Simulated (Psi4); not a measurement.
# CAM-B3LYP/def2-TZVP run of GeH3Cl (chlorogermane)

What is the vertical ionisation energy of GeH3Cl (chlorogermane) at CAM-B3LYP/def2-TZVP? 

Program for the calculation: Psi4 1.11.

**1. The molecule**

GeH3Cl has 5 atoms, charge 0, and is taken as a singlet. SMILES: `[Cl][GeH3]`. Geometry: relaxed at PBE0-D4/def2-TZVP.

Bond lengths: Cl1–Ge2 2.155 Å, Ge2–H3 1.532 Å, Ge2–H4 1.532 Å, Ge2–H5 1.532 Å. Angles: Cl1–Ge2–H3 107.1°, Cl1–Ge2–H4 107.1°, Cl1–Ge2–H5 107.1°, H3–Ge2–H4 111.7°, H3–Ge2–H5 111.7°, H4–Ge2–H5 111.7°.

**2. The energy at CAM-B3LYP/def2-TZVP**

Input file job.py:

```python
import psi4

psi4.set_memory('1600 MB')
psi4.set_num_threads(1)
psi4.core.set_output_file('clgeh3.out', False)

geom = psi4.geometry("""
0 1
Cl
Ge 1 2.155134
H 2 1.531843 1 107.11447
H 2 1.531812 3 111.72742 1 117.00925
H 2 1.53187 4 111.72076 3 -125.98986
symmetry c1
no_reorient
no_com
""")

psi4.set_options({
    'basis': 'def2-TZVP',
    'reference': 'rks',
    'puream': True,
    'e_convergence': 1e-09,
    'd_convergence': 1e-08,
    'scf_type': 'pk',
    'dft_radial_points': 99,
    'dft_spherical_points': 590,
})

E, wfn = psi4.energy("CAM-B3LYP", molecule=geom, return_wfn=True)
print(f'total energy {E:.8f} hartree = {E * 27.211386:.5f} eV')
```

The run is started by

```
$ python job.py
```

clgeh3.out, cut to the lines that bear on the results:

```text
[...]
  Running in c1 symmetry.
[...]
  Nuclear repulsion =  176.393821016206658
[...]
  Multiplicity = 1
[...]
  Nalpha       = 26
  Nbeta        = 26
[...]
    Number of basis functions: 103
[...]
   @RKS iter   1: -2537.60225048808798   -1.76181e+00   2.99150e-02 ADIIS/DIIS
[...]
   @RKS iter  11: -2539.18311308476132   -1.18234e-11   5.01628e-09 DIIS
[...]
    Orbital Energies [Eh]
    ---------------------
    Doubly Occupied:
       1A   -398.841225     2A   -101.578489     3A    -49.878412
       4A    -44.401837     5A    -44.400340     6A    -44.400339
       7A     -9.512860     8A     -7.273483     9A     -7.267527
      10A     -7.267527    11A     -6.323991    12A     -4.500024
      13A     -4.495410    14A     -4.495409    15A     -1.324015
      16A     -1.320975    17A     -1.320975    18A     -1.317207
      19A     -1.317207    20A     -0.894193    21A     -0.646920
      22A     -0.445546    23A     -0.445536    24A     -0.438942
      25A     -0.372576    26A     -0.372572
[...]
  @RKS Final Energy: -2539.18311308476132
   => Energetics <=
    Nuclear Repulsion Energy =            176.3938210162066582
    One-Electron Energy =               -3883.3228777123772488
    Two-Electron Energy =                1251.9299309679286125
    DFT Exchange-Correlation Energy =     -84.1839873565201202
    Empirical Dispersion Energy =           0.0000000000000000
    VV10 Nonlocal Energy =                  0.0000000000000000
    Total Energy =                      -2539.1831130847617715
[...]
 Multipole Moments:
 ------------------------------------------------------------------------------------
     Multipole            Electronic (a.u.)      Nuclear  (a.u.)        Total (a.u.)
 ------------------------------------------------------------------------------------
 L = 1.  Multiply by 2.5417464519 to convert [e a0] to [Debye]
 Dipole X            :         -0.0002181            0.0001564           -0.0000617
 Dipole Y            :         -0.0001930            0.0001441           -0.0000489
 Dipole Z            :          2.4964345           -1.7035761            0.7928584
 Magnitude           :                                                    0.7928584
[...]
```

Standard output:

```text
total energy -2539.18311308 hartree = -69094.69181 eV
```

Run time: 12 s. Hardware: 1 thread of Intel Xeon Gold 6455B (Sapphire Rapids), shared host; peak memory 0.81 GiB.

**3. The doublet cation**

Input file calc.inp:

```
memory 1600 mb

molecule system {
  1 2
  Cl    -3.54474826    -0.04743213     1.21188136
  Ge     0.30575769    -0.02626719    -0.11451740
  H      0.30311207     1.24003828    -2.71761514
  H      1.16974047    -2.78488939    -0.26569549
  H      1.86043537     1.47946658     1.80790098
  units bohr
  symmetry c1
  no_reorient
  no_com
}

set reference uks
set puream true
set e_convergence 1e-09
set d_convergence 1e-08
set scf_type pk
set dft_radial_points 99
set dft_spherical_points 590
set maxiter 200

E, wfn = energy("cam-b3lyp/def2-TZVP", return_wfn=True)
oeprop(wfn, "QUADRUPOLE", "MULLIKEN_CHARGES", "DIPOLE")
```

The run is started by

```
$ psi4 -i calc.inp -o calc.out -n 1
```

calc.out, cut to the lines that bear on the results:

```text
[...]
  Running in c1 symmetry.
[...]
  Nuclear repulsion =  176.393822154375727
[...]
  Multiplicity = 2
[...]
  Nalpha       = 26
  Nbeta        = 25
[...]
    Number of basis functions: 103
[...]
   @UKS iter   1: -2537.17311896939236   -1.33268e+00   2.99141e-02 DIIS/ADIIS
[...]
   @UKS iter  35: -2538.76653794446656   -1.58707e-10   4.09219e-09 DIIS
[...]
   @S^2 Observed:                7.586000413E-01
[...]
  @UKS Final Energy: -2538.76653794446656
   => Energetics <=
    Nuclear Repulsion Energy =            176.3938221543757265
    One-Electron Energy =               -3869.4439140961508201
    Two-Electron Energy =                1238.2621864204768372
    DFT Exchange-Correlation Energy =     -83.9786324231681931
    Empirical Dispersion Energy =           0.0000000000000000
    VV10 Nonlocal Energy =                  0.0000000000000000
    Total Energy =                      -2538.7665379444661085
[...]
 Multipole Moments:
 ------------------------------------------------------------------------------------
     Multipole            Electronic (a.u.)      Nuclear  (a.u.)        Total (a.u.)
 ------------------------------------------------------------------------------------
 L = 1.  Multiply by 2.5417464519 to convert [e a0] to [Debye]
 Dipole X            :         46.3358922          -47.1431864           -0.8072942
 Dipole Y            :          1.7580170           -1.7122808            0.0457362
 Dipole Z            :        -15.3602899           15.7620167            0.4017268
 Magnitude           :                                                    0.9028843
 L = 2.  Multiply by 1.3450342976 to convert [e a0^2] to [Debye ang]
 Quadrupole XX       :       -235.9697480          221.5220818          -14.4476662
 Quadrupole XY       :         -2.0310941            2.4720144            0.4409203
[...]
  Mulliken Charges: (a.u.)
   Center  Symbol    Alpha    Beta     Spin     Total
       1    CL     8.74410  7.98285  0.76125  0.27305
       2    GE    15.88575 15.91157 -0.02582  0.20268
       3     H     0.44018  0.40031  0.03987  0.15951
       4     H     0.44111  0.39859  0.04252  0.16030
       5     H     0.48886  0.30668  0.18218  0.20446
   Total alpha = 26.00000, Total beta = 25.00000, Total charge =  1.00000
    Psi4 run time: 0:00:42.94
```

Run time: 44 s. Hardware: 1 thread of Intel Xeon Gold 6455B (Sapphire Rapids), shared host; peak memory 0.81 GiB.

**4. Outcome**

Level: CAM-B3LYP/def2-TZVP.

| quantity | value |
| --- | --- |
| singlet GeH3Cl: total energy | -2539.18311 Eh |
| singlet GeH3Cl: dipole moment | 2.02 D |
| singlet GeH3Cl: HOMO energy | -10.14 eV |
| singlet GeH3Cl: LUMO energy | 0.73 eV |
| singlet GeH3Cl: HOMO–LUMO gap | 10.87 eV |
| doublet cation: total energy | -2538.76654 Eh |
| doublet cation: HOMO energy (highest over α and β) | -16.92 eV |
| doublet cation: LUMO energy (lowest over α and β) | -12.54 eV |
| doublet cation: ⟨S²⟩ | 0.759 |
| vertical ionisation energy (to the doublet cation) | 11.336 eV |

Removing an electron at fixed nuclei costs 11.34 eV (261 kcal/mol). −ε(HOMO) before ionisation, 10.14 eV, is 1.20 eV below this ionisation energy. Mulliken charges (doublet cation) run from +0.16 on H3 to +0.27 on Cl1.
